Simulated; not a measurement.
**CAM-B3LYP/6-31G(d) (spherical functions) run of [SiH3O4]− (SMILES [O-][Si](O)(O)O)**

Aim: the energy change on altering one bond length of [SiH3O4]− at CAM-B3LYP/6-31G* (spherical functions), from 2 runs. 

Program for the calculation: unnamed code.

13 further runs of the same task are left out: 10 that didn't finish, 3 set aside as unsound or not needed. Runs told in other sessions of the task aren't counted.

## Step 1: Starting point

The species is [SiH3O4]− (8 atoms), meant as a singlet with charge -1. As SMILES, `[O-][Si](O)(O)O`. The coordinates come from a PBE0-D4/def2-TZVPD relaxation. This is one conformer, not always the lowest.

Bond lengths: O1–Si2 1.558 Å, Si2–O3 1.684 Å, Si2–O4 1.684 Å, Si2–O5 1.684 Å, O3–H6 0.959 Å, O4–H7 0.959 Å, O5–H8 0.959 Å. Angles: O1–Si2–O3 115.2°, O1–Si2–O4 115.2°, O1–Si2–O5 115.2°, O3–Si2–O4 103.2°, O3–Si2–O5 103.2°, O4–Si2–O5 103.2°, Si2–O3–H6 107.0°, Si2–O4–H7 107.0°, Si2–O5–H8 107.0°.

## Step 2: The energy at CAM-B3LYP/6-31G(d) (spherical functions)

File run.yaml:

```yaml
crystal:
  periodic: [false, false, false]
  atoms:
    - {symbol: O, position_ang: [-1.413500, 0.197800, 0.825000]}
    - {symbol: Si, position_ang: [-0.078000, 0.010900, 0.045600]}
    - {symbol: O, position_ang: [1.319300, 0.127500, 0.978800]}
    - {symbol: O, position_ang: [0.191900, 1.122100, -1.191000]}
    - {symbol: O, position_ang: [0.099000, -1.475100, -0.727300]}
    - {symbol: H, position_ang: [1.074100, 0.563800, 1.796600]}
    - {symbol: H, position_ang: [-0.653700, 1.525800, -1.393900]}
    - {symbol: H, position_ang: [-0.539100, -2.072800, -0.333900]}
basis:
  gaussian: {orbitals: 6-31G_st_-spherical.json}
total_charge: -1
hamiltonian: {xc: {name: CAM-B3LYP}}
accuracy: high
output: {orbitals: {seedname: orbitals}}
```

The basis set 6-31G* is read from a file made from the Basis Set Exchange's data (not shown).

On the command line:

```console
$ dft run run.yaml --threads 1 --pin off --max-ram 2610MiB --events-out events.jsonl --progress --plain --runs-dir runs
```

Log:

```text
Warning: RAYON_NUM_THREADS=1 ignored (pool sized by the plan → 1); use --threads N
Functional definition: CAM-B3LYP
  name "CAM-B3LYP"
  parameter alpha = 0.19
  parameter beta = 0.46
  parameter omega = 0.33/bohr
  parameter ac = 0.81
  exchange = (1 - alpha - beta)*b88_x + beta*b88_x_sr(omega) + alpha*exact_x + beta*exact_x_lr(omega)
  correlation = (1 - ac)*vwn5_c + ac*lyp_c
1756 factors; integrals over basis functions are off by at most 3.6e-9 eV
394 factors; integrals over basis functions are off by at most 2.0e-9 eV
mean field evaluation 1: about -16109.8304 eV, gradient 6.1e1 eV
mean field evaluation 2: about -16105.7282 eV, gradient 7.9e1 eV
mean field evaluation 4: about -16116.3643 eV, gradient 2.5e0 eV
mean field evaluation 8: about -16116.5770 eV, gradient 1.4e-1 eV
mean field evaluation 16: about -16116.5770 eV, gradient 2.1e-5 eV
mean field -16116.57701339 eV, -592.2732810337 hartree, gradient 3.7e-8 eV, S^2 0.000000; 0 other end points of the search recorded, 0 dependent functions left out
reference -16116.57703165 eV, -592.2732817048 hartree; 25, 25 occupied and 55, 55 virtual orbitals, 1756 factors
Total energy: -16116.57703165 eV, -592.2732817048 hartree
```

Wall time 7.8 s (1 thread of Arm Neoverse V2, shared host); peak memory 0.29 GiB.

## Step 3: The distorted shape, same level

File job.yaml:

```yaml
crystal:
  periodic: [false, false, false]
  atoms:
    - {symbol: O, position_ang: [-1.623130, 0.180307, 0.684997]}
    - {symbol: Si, position_ang: [-0.287630, -0.006593, -0.094403]}
    - {symbol: O, position_ang: [1.319300, 0.127500, 0.978800]}
    - {symbol: O, position_ang: [-0.017730, 1.104607, -1.331003]}
    - {symbol: O, position_ang: [-0.110630, -1.492593, -0.867303]}
    - {symbol: H, position_ang: [1.074100, 0.563800, 1.796600]}
    - {symbol: H, position_ang: [-0.863330, 1.508307, -1.533903]}
    - {symbol: H, position_ang: [-0.748730, -2.090293, -0.473903]}
basis:
  gaussian:
    orbitals: 6-31G_st_-spherical.json
total_charge: -1
hamiltonian:
  xc: {name: CAM-B3LYP}
accuracy: high
output: {orbitals: {seedname: orbitals}}
```

The basis set 6-31G* is read from a file made from the Basis Set Exchange's data (not shown).

On the command line:

```console
$ dft run job.yaml --threads 1 --pin off --max-ram 2610MiB --events-out events.jsonl --progress --plain --runs-dir runs
```

Log, shortened:

```text
Warning: RAYON_NUM_THREADS=1 ignored (pool sized by the plan → 1); use --threads N
[... 8 set-up lines as earlier in the session ...]
1747 factors; integrals over basis functions are off by at most 3.4e-9 eV
401 factors; integrals over basis functions are off by at most 1.9e-9 eV
mean field evaluation 1: about -16109.2446 eV, gradient 6.1e1 eV
mean field evaluation 2: about -16104.6629 eV, gradient 8.0e1 eV
mean field evaluation 4: about -16115.8416 eV, gradient 2.7e0 eV
mean field evaluation 8: about -16116.0513 eV, gradient 2.1e-1 eV
mean field evaluation 16: about -16116.0514 eV, gradient 1.8e-4 eV
mean field -16116.05136888 eV, -592.2539639543 hartree, gradient 1.9e-8 eV, S^2 0.000000; 0 other end points of the search recorded, 0 dependent functions left out
reference -16116.05138720 eV, -592.2539646277 hartree; 25, 25 occupied and 55, 55 virtual orbitals, 1747 factors
Total energy: -16116.05138720 eV, -592.2539646277 hartree
```

Run time: 7.8 s. Hardware: 1 thread of Arm Neoverse V2, shared host; peak memory 0.29 GiB.

## Step 4: Results

At CAM-B3LYP/6-31G* (spherical functions):

| quantity | value |
| --- | --- |
| first shape: total energy | -592.27328 Eh |
| first shape: HOMO energy | -2.45 eV |
| first shape: LUMO energy | 7.63 eV |
| first shape: HOMO–LUMO gap (to an unbound level, set by the basis) | 10.08 eV |
| distorted shape: total energy | -592.25396 Eh |
| distorted shape: HOMO energy | -2.75 eV |
| distorted shape: LUMO energy | 7.31 eV |
| distorted shape: HOMO–LUMO gap (to an unbound level, set by the basis) | 10.06 eV |
| energy change with the Si2–O3 bond stretched from 1.684 to 1.937 Å | 0.526 eV |

**Reading.** With the Si2–O3 bond stretched from 1.684 to 1.937 Å the energy rises by 0.53 eV (50.7 kJ/mol). The first shape isn't relaxed at this level, so the change isn't measured from a minimum.
